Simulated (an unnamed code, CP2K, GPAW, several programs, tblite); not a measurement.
**Many methods on one cell: CuScSe2 (ordering on rocksalt)**

CuScSe2, ordered on the rocksalt lattice (R-3m) with 4 atoms a cell, relaxed with r2SCAN in the unnamed code, was computed with several methods. It is trigonal, R-3m (No. 166); a = 3.851 Å, c = 18.282 Å in the conventional setting, 19.57 Å³ an atom. Cu has 6 Se at 2.67 Å; Sc has 6 Se at 2.72 Å; Se has 3 Cu at 2.67 Å and 3 Sc at 2.72 Å. Values at 0 K without nuclear motion; spin polarisation is off, and the phase may be a hypothetical one.

```xyz
4
Lattice="1.9255 1.1117 6.0940 -1.9255 1.1117 6.0940 0.0000 -2.2233 6.0940" Properties=species:S:1:pos:R:3 pbc="T T T"
Cu    1.9255    1.1117    6.0940
Sc    0.0000    0.0000    9.1409
Se    0.0000    0.0000    4.6097
Se    0.0000    0.0000   13.6722
```

Gaps and times are for a single point on this cell; volume and bulk modulus come from each method's own relaxation or energy curve at fixed shape, which is too stiff where a cell has free coordinates or axes. Times are rough, from shared hosts (Arm Neoverse V1), and each method has its own mesh and cell size. A dagger marks a closed or tiny gap in a crystal that DFT finds insulating: a failure of the method or a wrong SCF state. A double dagger marks a value from a curve with shape and coordinates held. GFN1-xTB (tblite), GFN2-xTB (tblite) treat a cluster of cells at its zone centre, which samples few k points: where these miss a band edge, the gap comes out too large for that reason alone. Gaps from k meshes are read at a limited set of points (mesh, symmetry points, PBE's band edges), so each method's own least gap may be somewhat smaller. xTB and the PM methods were fitted mostly to molecules, and can miss a solid's gap by electronvolts. Minimal bases can be far off for gaps. GLLB-SC's gap includes the derivative discontinuity. d marks a direct gap, i an indirect one (no mark: not told apart), a dash a value that wasn't computed or didn't pass its checks.

```
                              method              kind  gap (eV)  own volume (Å³/atom)  bulk modulus (GPa)  atoms computed  processor time
light PBE (260 eV and a coarse mesh)  light plane-wave    0.50 i                     –                   –               4           2.4 s
                                 PBE         semilocal    0.46 i                 19.81                 78‡               4            14 s
                   GFN1-xTB (tblite)     tight binding     0.00†                18.88‡                 68‡             108               –
                              r2SCAN         semilocal    0.70 i                 19.57                 84‡               4            33 s
              PBE/single zeta (GPAW)       small basis    0.29 i                     –                   –               4               –
                   GFN2-xTB (tblite)     tight binding      0.22                     –                   –             108               –
                      PBE/SZV (CP2K)       small basis    0.24 i                20.61‡                 78‡               4               –
                     PBE/DZVP (CP2K)       small basis    0.47 i                19.99‡                 77‡               4               –
                      GLLB-SC (GPAW)   model potential      1.57                     –                   –               4               –
```

Against r2SCAN (0.70 eV) and with closed or daggered gaps left aside, the nearest gap at the points sampled is that of light PBE (260 eV and a coarse mesh) (-0.20 eV) and the farthest that of GLLB-SC (GPAW) (+0.87 eV). r2SCAN is only a yardstick of convenience: semilocal gaps usually lie below measured ones, which GLLB-SC and hybrids aim to mend.

Volumes against r2SCAN's: PBE +1.2 %.

Runs without a result: PM7 (MOPAC) (single point).

Spin-orbit coupling is left out.
